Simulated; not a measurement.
**CH3ClO2Si: rotation by 180° about the O1–Si2 bond**

Aim: the minimum-energy path and barrier of the rotation by 180° about the O1–Si2 bond. The ends are relaxed first, then joined by a nudged elastic band. SMILES of the start: O[SiH]1OC1Cl.

Method: RKS PBE0-D4/def2-SVP.

## (1) The system as given

Bond lengths: O1–Si2 1.605 Å, Si2–O3 1.665 Å, Si2–C4 1.795 Å, O3–C4 1.343 Å, C4–Cl5 1.805 Å, O1–H6 1.044 Å, Si2–H7 1.508 Å, C4–H8 1.068 Å. Angles: O1–Si2–O3 108.9°, O1–Si2–C4 123.9°, O1–Si2–H7 113.9°, O3–Si2–C4 45.5°, O3–Si2–H7 108.7°, C4–Si2–H7 121.5°, Si2–O1–H6 114.1°, Si2–O3–C4 72.4°, Si2–C4–O3 62.1°, Si2–C4–Cl5 117.9°, Si2–C4–H8 120.5°, O3–C4–Cl5 117.1°, O3–C4–H8 123.3°, Cl5–C4–H8 109.3°.

Coordinates:

```xyz
8

O    -0.0566    1.0775    1.5419
Si    0.5032   -0.1293    0.6436
O     0.6153    0.3814   -0.9368
C    -0.2406   -0.6530   -0.9043
Cl   -1.9880   -0.2838   -1.1689
H    -0.5770    1.8044    1.0031
H     1.8519   -0.6422    1.0817
H    -0.0161   -1.6120   -1.3162
```

## (2) Relaxing end A

Input file input.yaml:

```yaml
crystal:
  periodic: [false, false, false]
  atoms:
    - { symbol: O, position_ang: [-0.0566, 1.0775, 1.5419] }
    - { symbol: Si, position_ang: [0.5032, -0.1293, 0.6436] }
    - { symbol: O, position_ang: [0.6153, 0.3814, -0.9368] }
    - { symbol: C, position_ang: [-0.2406, -0.653, -0.9043] }
    - { symbol: Cl, position_ang: [-1.988, -0.2838, -1.1689] }
    - { symbol: H, position_ang: [-0.577, 1.8044, 1.0031] }
    - { symbol: H, position_ang: [1.8519, -0.6422, 1.0817] }
    - { symbol: H, position_ang: [-0.0161, -1.612, -1.3162] }
basis:
  gaussian: { orbitals: def2-SVP }
hamiltonian:
  xc: pbe0
  dispersion: d4
relax:
  f_tol: 0.015
  max_steps: 40
```

On the command line:

```
> dft run input.yaml --threads 2 --pin off --max-ram 3072MiB --backend cpu --events-out ev --progress --plain --runs-dir out
```

Log, cut to the lines that bear on the results:

```text
Warning: RAYON_NUM_THREADS=2 ignored (pool sized by the plan → 2); use --threads N
[...]
Functional definition: PBE0
[...]
950 factors; integrals over basis functions are off by at most 3.0e-4 eV
[...]
mean field -25556.65304643 eV, -939.1896765346 hartree, gradient 3.3e-5 eV, S^2 0.000000; 0 other end points of the search recorded, 0 dependent functions left out
[...]
reference -25556.65306855 eV, -939.1896773477 hartree; 28, 28 occupied and 65, 65 virtual orbitals, 950 factors
relax step   1: F+E_penalty+E_count = -25556.81683883 eV  Δ(F+E_penalty+E_count) = +0.000e0 eV  max|allowed force component| = 3.045e0 eV/Å  Δτ_max = 0.0000 Å  (26 SCF iters, accepted)
[...]
relax step   3: F+E_penalty+E_count = -25557.41772368 eV  Δ(F+E_penalty+E_count) = -1.213e-1 eV  max|allowed force component| = 6.303e-1 eV/Å  Δτ_max = 0.1077 Å  (30 SCF iters, accepted)
[...]
relax step   5: F+E_penalty+E_count = -25557.45263068 eV  Δ(F+E_penalty+E_count) = -1.190e-2 eV  max|allowed force component| = 4.992e-1 eV/Å  Δτ_max = 0.0427 Å  (27 SCF iters, accepted)
[...]
relax step   7: F+E_penalty+E_count = -25557.46056414 eV  Δ(F+E_penalty+E_count) = -1.162e-3 eV  max|allowed force component| = 1.836e-1 eV/Å  Δτ_max = 0.0477 Å  (27 SCF iters, accepted)
[...]
relax step   8: F+E_penalty+E_count = -25557.46138935 eV  Δ(F+E_penalty+E_count) = -8.252e-4 eV  max|allowed force component| = 5.788e-2 eV/Å  Δτ_max = 0.0169 Å  (27 SCF iters, accepted)
[...]
relax step   9: F+E_penalty+E_count = -25557.46157303 eV  Δ(F+E_penalty+E_count) = -1.837e-4 eV  max|allowed force component| = 1.353e-2 eV/Å  Δτ_max = 0.0049 Å  (24 SCF iters, accepted)
950 factors; integrals over basis functions are off by at most 3.4e-4 eV
[...]
mean field -25557.29824232 eV, -939.2133870464 hartree, gradient 1.3e-5 eV, S^2 0.000000; 1 other end points of the search recorded, 0 dependent functions left out
[...]
reference -25557.29826465 eV, -939.2133878668 hartree; 28, 28 occupied and 65, 65 virtual orbitals, 950 factors
Total energy: -25557.46159536 eV, -939.2193901597 hartree
Atom 0 at     0.007872     1.172748     1.482967 Å, force     0.005951    -0.013350    -0.006451 eV/Å
Atom 1 at     0.663267     0.004393     0.540059 Å, force    -0.002280     0.010247     0.013528 eV/Å
Atom 2 at     0.765803     0.236135    -1.129704 Å, force     0.000562    -0.005917    -0.004710 eV/Å
Atom 3 at    -0.269030    -0.710396    -0.843190 Å, force     0.008480     0.000337     0.004167 eV/Å
Atom 4 at    -1.919277    -0.079145    -1.135360 Å, force    -0.004029     0.001371    -0.000902 eV/Å
Atom 5 at    -0.829139     1.535318     1.166268 Å, force    -0.004374     0.004981     0.001470 eV/Å
Atom 6 at     1.839887    -0.547171     1.228802 Å, force    -0.002537     0.002049    -0.003639 eV/Å
Atom 7 at    -0.167284    -1.668882    -1.365743 Å, force    -0.001774     0.000282    -0.003464 eV/Å
Dipole moment:     0.052259    -0.172763     0.304869 e Å
```

Wall time 24 s (2 threads of Intel Xeon Platinum 8259CL at 2.50GHz (Skylake/Cascade Lake), shared host); peak memory 0.21 GiB.

Step by step:

```tsv
step	energy from step 1 (eV)	largest force component (eV/Å)
1	0.0000	3.0452
2	-0.4796	1.1533
3	-0.6009	0.6303
4	-0.6239	0.7118
5	-0.6358	0.4992
6	-0.6426	0.1193
7	-0.6437	0.1836
8	-0.6446	0.0579
9	-0.6447	0.0135
```

Step 1 is the start.

After: Bond lengths: O1–Si2 1.638 Å, Si2–O3 1.689 Å, Si2–C4 1.815 Å, O3–C4 1.431 Å, C4–Cl5 1.791 Å, O1–H6 0.966 Å, Si2–H7 1.471 Å, C4–H8 1.096 Å. Angles: O1–Si2–O3 119.7°, O1–Si2–C4 120.9°, O1–Si2–H7 108.5°, O3–Si2–C4 48.1°, O3–Si2–H7 117.8°, C4–Si2–H7 128.3°, Si2–O1–H6 115.2°, Si2–O3–C4 70.6°, Si2–C4–O3 61.4°, Si2–C4–Cl5 117.3°, Si2–C4–H8 131.3°, O3–C4–Cl5 113.6°, O3–C4–H8 114.6°, Cl5–C4–H8 108.4°.

## (3) End point B

The second end starts from a geometry with the move made by hand.

Input file input.yaml:

```yaml
crystal:
  periodic: [false, false, false]
  atoms:
    - { symbol: O, position_ang: [-0.0566, 1.0775, 1.5419] }
    - { symbol: Si, position_ang: [0.5032, -0.1293, 0.6436] }
    - { symbol: O, position_ang: [0.76744, -1.4513, 1.6201] }
    - { symbol: C, position_ang: [1.94487, -1.11005, 1.07164] }
    - { symbol: Cl, position_ang: [3.17691, -0.36826, 2.16322] }
    - { symbol: H, position_ang: [-0.577, 1.8044, 1.0031] }
    - { symbol: H, position_ang: [-0.41949, -0.53477, -0.4781] }
    - { symbol: H, position_ang: [2.43862, -1.69943, 0.33098] }
basis:
  gaussian: { orbitals: def2-SVP }
hamiltonian:
  xc: pbe0
  dispersion: d4
relax:
  f_tol: 0.015
  max_steps: 40
```

On the command line:

```
> dft run input.yaml --threads 2 --pin off --max-ram 3072MiB --backend cpu --events-out ev --progress --plain --runs-dir out
```

Log, cut to the lines that bear on the results:

```text
Warning: RAYON_NUM_THREADS=2 ignored (pool sized by the plan → 2); use --threads N
[...]
[... 1 set-up line as earlier in the session ...]
[...]
948 factors; integrals over basis functions are off by at most 3.1e-4 eV
[...]
mean field -25556.55568377 eV, -939.1860985228 hartree, gradient 4.2e-5 eV, S^2 0.000000; 0 other end points of the search recorded, 0 dependent functions left out
[...]
reference -25556.55570626 eV, -939.1860993495 hartree; 28, 28 occupied and 65, 65 virtual orbitals, 948 factors
relax step   1: F+E_penalty+E_count = -25556.71697387 eV  Δ(F+E_penalty+E_count) = +0.000e0 eV  max|allowed force component| = 3.812e0 eV/Å  Δτ_max = 0.0000 Å  (26 SCF iters, accepted)
[...]
relax step   4: F+E_penalty+E_count = -25557.27325168 eV  Δ(F+E_penalty+E_count) = -1.417e-2 eV  max|allowed force component| = 3.205e-1 eV/Å  Δτ_max = 0.0204 Å  (27 SCF iters, accepted)
[...]
reference -25557.12971330 eV, -939.2071937190 hartree; 28, 28 occupied and 65, 65 virtual orbitals, 948 factors
Total energy: -25557.29063224 eV, -939.2131073810 hartree
Atom 0 at     0.127138     1.273060     1.333234 Å, force     0.000435    -0.003029    -0.002403 eV/Å
Atom 1 at     0.440159    -0.179337     0.640735 Å, force    -0.002647     0.002310    -0.004011 eV/Å
Atom 2 at     0.757953    -1.509835     1.623684 Å, force     0.006917    -0.004228     0.001182 eV/Å
Atom 3 at     1.982041    -1.048325     1.027128 Å, force    -0.001271     0.003230     0.001313 eV/Å
Atom 4 at     3.151269    -0.363639     2.171240 Å, force    -0.000085    -0.000984     0.000508 eV/Å
Atom 5 at    -0.738021     1.670789     1.200887 Å, force     0.000788     0.000457     0.000858 eV/Å
Atom 6 at    -0.434600    -0.445712    -0.522044 Å, force     0.000028     0.001777     0.000326 eV/Å
Atom 7 at     2.492011    -1.808211     0.421577 Å, force    -0.004165     0.000468     0.002227 eV/Å
Dipole moment:    -0.543963     0.267203    -0.555847 e Å
```

It took 39 s on 2 threads of Intel Xeon Platinum 8259CL at 2.50GHz (Skylake/Cascade Lake), shared host; peak memory 0.21 GiB.

Relaxation path:

```tsv
step	energy from step 1 (eV)	largest force component (eV/Å)
1	0.0000	3.8118
2	-0.4510	1.4823
3	-0.5421	0.4282
4	-0.5563	0.3205
5	-0.5618	0.1345
6	-0.5633	0.0675
7	-0.5651	0.1381
8	-0.5658	0.3064
9x	-0.5580	0.4679
10	-0.5699	0.0820
11	-0.5726	0.1023
12x	-0.5720	0.1027
13	-0.5733	0.1233
14	-0.5736	0.0214
15	-0.5736	0.0069
```

Step 1 is the start. 2 steps were tried and not accepted (marked x).

After: Bond lengths: O1–Si2 1.639 Å, Si2–O3 1.684 Å, Si2–C4 1.812 Å, O3–C4 1.438 Å, C4–Cl5 1.773 Å, O1–H6 0.961 Å, Si2–H7 1.479 Å, C4–H8 1.097 Å. Angles: O1–Si2–O3 119.3°, O1–Si2–C4 119.8°, O1–Si2–H7 112.3°, O3–Si2–C4 48.4°, O3–Si2–H7 115.3°, C4–Si2–H7 125.8°, Si2–O1–H6 118.7°, Si2–O3–C4 70.4°, Si2–C4–O3 61.2°, Si2–C4–Cl5 120.9°, Si2–C4–H8 127.6°, O3–C4–Cl5 114.7°, O3–C4–H8 113.7°, Cl5–C4–H8 108.5°.

## (4) Nudged elastic band

crystal.atoms is end A as relaxed above, and neb.final_atoms is end B, turned to lie on A. With 9 inner images the band has 11 in all. The start path is listed, through a guess of the saddle.

Input file input.yaml:

```yaml
crystal:
  periodic: [false, false, false]
  atoms:
    - { symbol: O, position_ang: [0.007872, 1.172748, 1.482967] }
    - { symbol: Si, position_ang: [0.663267, 0.004393, 0.540059] }
    - { symbol: O, position_ang: [0.765803, 0.236135, -1.129704] }
    - { symbol: C, position_ang: [-0.26903, -0.710396, -0.84319] }
    - { symbol: Cl, position_ang: [-1.919277, -0.079145, -1.13536] }
    - { symbol: H, position_ang: [-0.829139, 1.535318, 1.166268] }
    - { symbol: H, position_ang: [1.839887, -0.547171, 1.228802] }
    - { symbol: H, position_ang: [-0.167284, -1.668882, -1.365743] }
basis:
  gaussian: { orbitals: def2-SVP }
hamiltonian:
  xc: pbe0
  dispersion: d4
neb:
  order_check: false
  images: 9
  f_tol: 0.03
  max_iterations: 59
  final_atoms:
    - { symbol: O, position_ang: [-0.40821745, 1.21564039, 1.27427872] }
    - { symbol: Si, position_ang: [0.44315099, 0.07013744, 0.46805986] }
    - { symbol: O, position_ang: [0.68265767, 0.23624007, -1.19099202] }
    - { symbol: C, position_ang: [-0.30468908, -0.77986729, -0.94617738] }
    - { symbol: Cl, position_ang: [-1.94074347, -0.36994658, -1.49405723] }
    - { symbol: H, position_ang: [0.03765765, 1.72986376, 1.95322931] }
    - { symbol: H, position_ang: [1.61955325, -0.39628729, 1.23404919] }
    - { symbol: H, position_ang: [-0.03727055, -1.76278051, -1.35429145] }
  initial_path:
    images:
      - { positions_ang: [[0.007872, 1.172748, 1.482967], [0.663267, 0.004393, 0.540059], [0.765803, 0.236135, -1.129704], [-0.26903, -0.710396, -0.84319], [-1.919277, -0.079145, -1.13536], [-0.829139, 1.535318, 1.166268], [1.839887, -0.547171, 1.228802], [-0.167284, -1.668882, -1.365743]] }
      - { positions_ang: [[0.03099957, 1.2166087, 1.43126339], [0.63785645, 0.0024498, 0.54222178], [0.76500812, 0.23460282, -1.12011559], [-0.2610745, -0.70142169, -0.86113994], [-1.91559549, -0.08646598, -1.17565905], [-0.83528833, 1.51295488, 1.24760336], [1.82959561, -0.56084006, 1.20873275], [-0.15940243, -1.67488848, -1.3288077]] }
      - { positions_ang: [[0.05412713, 1.2604694, 1.37955979], [0.61244591, 0.0005066, 0.54438457], [0.76421325, 0.23307064, -1.11052718], [-0.25311899, -0.69244737, -0.87908988], [-1.91191398, -0.09378697, -1.21595811], [-0.84143767, 1.49059176, 1.32893871], [1.81930421, -0.57450911, 1.18866351], [-0.15152086, -1.68089495, -1.2918724]] }
      - { positions_ang: [[0.0772547, 1.30433011, 1.32785618], [0.58703536, -0.0014366, 0.54654735], [0.76341837, 0.23153846, -1.10093877], [-0.24516349, -0.68347306, -0.89703983], [-1.90823247, -0.10110795, -1.25625716], [-0.847587, 1.46822864, 1.41027407], [1.80901282, -0.58817817, 1.16859426], [-0.14363929, -1.68690143, -1.25493711]] }
      - { positions_ang: [[0.10038227, 1.34819081, 1.27615258], [0.56162482, -0.0033798, 0.54871014], [0.76262349, 0.23000629, -1.09135036], [-0.23720798, -0.67449875, -0.91498977], [-1.90455096, -0.10842894, -1.29655622], [-0.85373634, 1.44586552, 1.49160943], [1.79872142, -0.60184722, 1.14852501], [-0.13575772, -1.6929079, -1.21800181]] }
      - { positions_ang: [[0.12350983, 1.39205151, 1.22444897], [0.53621427, -0.005323, 0.55087292], [0.76182862, 0.22847411, -1.08176195], [-0.22925248, -0.66552444, -0.93293971], [-1.90086945, -0.11574992, -1.33685527], [-0.85988567, 1.4235024, 1.57294478], [1.78843003, -0.61551628, 1.12845577], [-0.12787615, -1.69891438, -1.18106651]] }
      - { positions_ang: [[0.01716438, 1.35676928, 1.23441492], [0.51760162, 0.00976909, 0.53431031], [0.74599443, 0.2300273, -1.10360797], [-0.2443398, -0.68839301, -0.93558725], [-1.90884426, -0.16658925, -1.36829566], [-0.68037701, 1.48477467, 1.64900169], [1.75465467, -0.57167048, 1.14957445], [-0.10975503, -1.71168761, -1.2157115]] }
      - { positions_ang: [[-0.08918108, 1.32148706, 1.24438087], [0.49898896, 0.02486118, 0.5177477], [0.73016024, 0.23158049, -1.12545398], [-0.25942712, -0.71126158, -0.93823478], [-1.91681906, -0.21742859, -1.39973605], [-0.50086834, 1.54604695, 1.72505859], [1.72087931, -0.52782468, 1.17069314], [-0.09163391, -1.72446083, -1.25035649]] }
      - { positions_ang: [[-0.19552654, 1.28620484, 1.25434682], [0.4803763, 0.03995327, 0.50118509], [0.71432605, 0.23313369, -1.1473], [-0.27451444, -0.73413015, -0.94088232], [-1.92479386, -0.26826792, -1.43117644], [-0.32135968, 1.60731922, 1.8011155], [1.68710396, -0.48397888, 1.19181182], [-0.07351279, -1.73723406, -1.28500147]] }
      - { positions_ang: [[-0.30187199, 1.25092261, 1.26431277], [0.46176364, 0.05504536, 0.48462247], [0.69849186, 0.23468688, -1.16914601], [-0.28960176, -0.75699872, -0.94352985], [-1.93276867, -0.31910725, -1.46261684], [-0.14185102, 1.66859149, 1.8771724], [1.6533286, -0.44013309, 1.2129305], [-0.05539167, -1.75000728, -1.31964646]] }
      - { positions_ang: [[-0.40821745, 1.21564039, 1.27427872], [0.44315099, 0.07013744, 0.46805986], [0.68265767, 0.23624007, -1.19099202], [-0.30468908, -0.77986729, -0.94617738], [-1.94074347, -0.36994658, -1.49405723], [0.03765765, 1.72986376, 1.95322931], [1.61955325, -0.39628729, 1.23404919], [-0.03727055, -1.76278051, -1.35429145]] }
```

On the command line:

```
> dft run input.yaml --threads 2 --pin off --max-ram 3072MiB --backend cpu --events-out ev --progress --plain --runs-dir out
```

Log, cut to the lines that bear on the results:

```text
Warning: RAYON_NUM_THREADS=2 ignored (pool sized by the plan → 2); use --threads N
[...]
[... 1 set-up line as earlier in the session ...]
[...]
952 factors; integrals over basis functions are off by at most 3.4e-4 eV
[...]
mean field -25557.29824926 eV, -939.2133873012 hartree, gradient 2.1e-5 eV, S^2 0.000000; 0 other end points of the search recorded, 0 dependent functions left out
[...]
reference -25557.29827133 eV, -939.2133881125 hartree; 28, 28 occupied and 65, 65 virtual orbitals, 952 factors
952 factors; integrals over basis functions are off by at most 3.4e-4 eV
[...]
mean field -25557.12969656 eV, -939.2071931040 hartree, gradient 3.2e-5 eV, S^2 0.000000; 0 other end points of the search recorded, 0 dependent functions left out
[...]
reference -25557.12971951 eV, -939.2071939473 hartree; 28, 28 occupied and 65, 65 virtual orbitals, 952 factors
[...]
NEB iter  11: max|band force component| = 2.766e-2 eV/Å  barrier→ = 0.2064 eV  barrier← = 0.0354 eV  CI = image 6  Δτ_max = 0.0000 Å  (453 SCF iters)
Total energy: -25557.25522386 eV, -939.2118061472 hartree
Atom 0 at    -0.038583     1.467192     1.141489 Å, force    -0.003734    -0.004806     0.005262 eV/Å
Atom 1 at     0.558153     0.100203     0.460771 Å, force    -0.003087     0.011430     0.004216 eV/Å
Atom 2 at     0.780992     0.161705    -1.203076 Å, force    -0.001242    -0.005253    -0.000662 eV/Å
Atom 3 at    -0.291368    -0.745133    -0.908605 Å, force     0.015133    -0.003176     0.000368 eV/Å
Atom 4 at    -1.887714    -0.200547    -1.458420 Å, force    -0.009231     0.002383    -0.002595 eV/Å
Atom 5 at    -0.566164     1.420408     1.943687 Å, force     0.004378     0.000994    -0.004452 eV/Å
Atom 6 at     1.658267    -0.496610     1.246684 Å, force    -0.000304    -0.002352    -0.001745 eV/Å
Atom 7 at    -0.121483    -1.764218    -1.278432 Å, force    -0.001913     0.000779    -0.000391 eV/Å
Dipole moment:     0.060007    -0.242222     0.766224 e Å
this run last wrote the band of iteration 11 to <dir>
```

It took 3.9 min on 2 threads of Intel Xeon Platinum 8259CL at 2.50GHz (Skylake/Cascade Lake), shared host; peak memory 0.22 GiB.

## (5) What the band shows

The 9 inner images lie between the fixed ends 0 and 10. Energy is taken from image 0, and the path length is the program's own coordinate along the band.

```tsv
image	path (Å)	energy (eV)	dihedral H6–O1–Si2–O3 (°)	band force (eV/Å)
0	0.000	0.0000	47	-
1	0.196	0.0134	57	0.005
2	0.391	0.0541	73	0.008
3	0.587	0.1128	93	0.013
4	0.783	0.1668	113	0.028
5	0.979	0.1981	133	0.026
6*	1.175	0.2064	151	0.015
7	1.415	0.1989	173	0.021
8	1.655	0.1861	-165	0.021
9	1.896	0.1756	-141	0.011
10	2.136	0.1710	-117	-
```

The star marks the climbing image.

image, energy (eV) and a bar:
```
        0      0.000 
        1      0.013 ##
        2      0.054 ########
        3      0.113 ################
        4      0.167 ########################
        5      0.198 #############################
        6      0.206 ##############################
        7      0.199 #############################
        8      0.186 ###########################
        9      0.176 ##########################
       10      0.171 #########################
```

The top of the band by iteration:

```tsv
iteration	highest image above image 0 (eV)	largest band force (eV/Å)
1	6.4242	49.773
2	0.6511	4.116
3	0.3998	2.393
4	0.2742	0.728
5	0.2455	0.632
6	0.2197	1.122
7	0.2085	0.671
8	0.2054	0.134
9	0.2069	0.090
10	0.2064	0.095
11	0.2064	0.028
```

The band as a trajectory file:

```xyz
8
image=0 dE=0.0000
O     0.008    1.173    1.483
Si    0.663    0.004    0.540
O     0.766    0.236   -1.130
C    -0.269   -0.710   -0.843
Cl   -1.919   -0.079   -1.135
H    -0.829    1.535    1.166
H     1.840   -0.547    1.229
H    -0.167   -1.669   -1.366
8
image=1 dE=0.0134
O     0.049    1.211    1.482
Si    0.648    0.026    0.524
O     0.768    0.216   -1.150
C    -0.280   -0.712   -0.854
Cl   -1.913   -0.099   -1.238
H    -0.839    1.540    1.302
H     1.821   -0.543    1.203
H    -0.162   -1.696   -1.324
8
image=2 dE=0.0541
O     0.085    1.274    1.443
Si    0.636    0.049    0.507
O     0.777    0.193   -1.169
C    -0.287   -0.713   -0.864
Cl   -1.904   -0.111   -1.316
H    -0.848    1.508    1.443
H     1.795   -0.541    1.192
H    -0.163   -1.716   -1.292
8
image=3 dE=0.1128
O     0.098    1.345    1.372
Si    0.621    0.066    0.495
O     0.784    0.174   -1.182
C    -0.289   -0.715   -0.876
Cl   -1.895   -0.124   -1.369
H    -0.830    1.468    1.585
H     1.763   -0.542    1.196
H    -0.160   -1.730   -1.276
8
image=4 dE=0.1668
O     0.078    1.406    1.286
Si    0.603    0.078    0.485
O     0.790    0.163   -1.189
C    -0.289   -0.720   -0.889
Cl   -1.888   -0.137   -1.408
H    -0.777    1.432    1.721
H     1.727   -0.539    1.211
H    -0.152   -1.740   -1.273
8
image=5 dE=0.1981
O     0.029    1.448    1.205
Si    0.581    0.087    0.477
O     0.794    0.159   -1.192
C    -0.288   -0.728   -0.902
Cl   -1.881   -0.155   -1.443
H    -0.690    1.411    1.842
H     1.686   -0.530    1.234
H    -0.140   -1.749   -1.277
8
image=6 dE=0.2064
O    -0.039    1.467    1.141
Si    0.558    0.100    0.461
O     0.781    0.162   -1.203
C    -0.291   -0.745   -0.909
Cl   -1.888   -0.201   -1.458
H    -0.566    1.420    1.944
H     1.658   -0.497    1.247
H    -0.121   -1.764   -1.278
8
image=7 dE=0.1989
O    -0.133    1.459    1.107
Si    0.523    0.109    0.447
O     0.758    0.175   -1.212
C    -0.294   -0.764   -0.922
Cl   -1.900   -0.261   -1.479
H    -0.391    1.458    2.033
H     1.622   -0.456    1.262
H    -0.094   -1.777   -1.293
8
image=8 dE=0.1861
O    -0.238    1.411    1.121
Si    0.488    0.110    0.440
O     0.729    0.192   -1.218
C    -0.297   -0.780   -0.933
Cl   -1.917   -0.318   -1.490
H    -0.206    1.525    2.075
H     1.603   -0.413    1.261
H    -0.070   -1.784   -1.311
8
image=9 dE=0.1756
O    -0.340    1.325    1.185
Si    0.457    0.099    0.446
O     0.702    0.212   -1.213
C    -0.303   -0.785   -0.942
Cl   -1.931   -0.356   -1.501
H    -0.044    1.613    2.052
H     1.601   -0.387    1.249
H    -0.051   -1.779   -1.331
8
image=10 dE=0.1710
O    -0.408    1.216    1.274
Si    0.443    0.070    0.468
O     0.683    0.236   -1.191
C    -0.305   -0.780   -0.946
Cl   -1.941   -0.370   -1.494
H     0.038    1.730    1.953
H     1.620   -0.396    1.234
H    -0.037   -1.763   -1.354
```

(Part 1 of 2 ends here.)
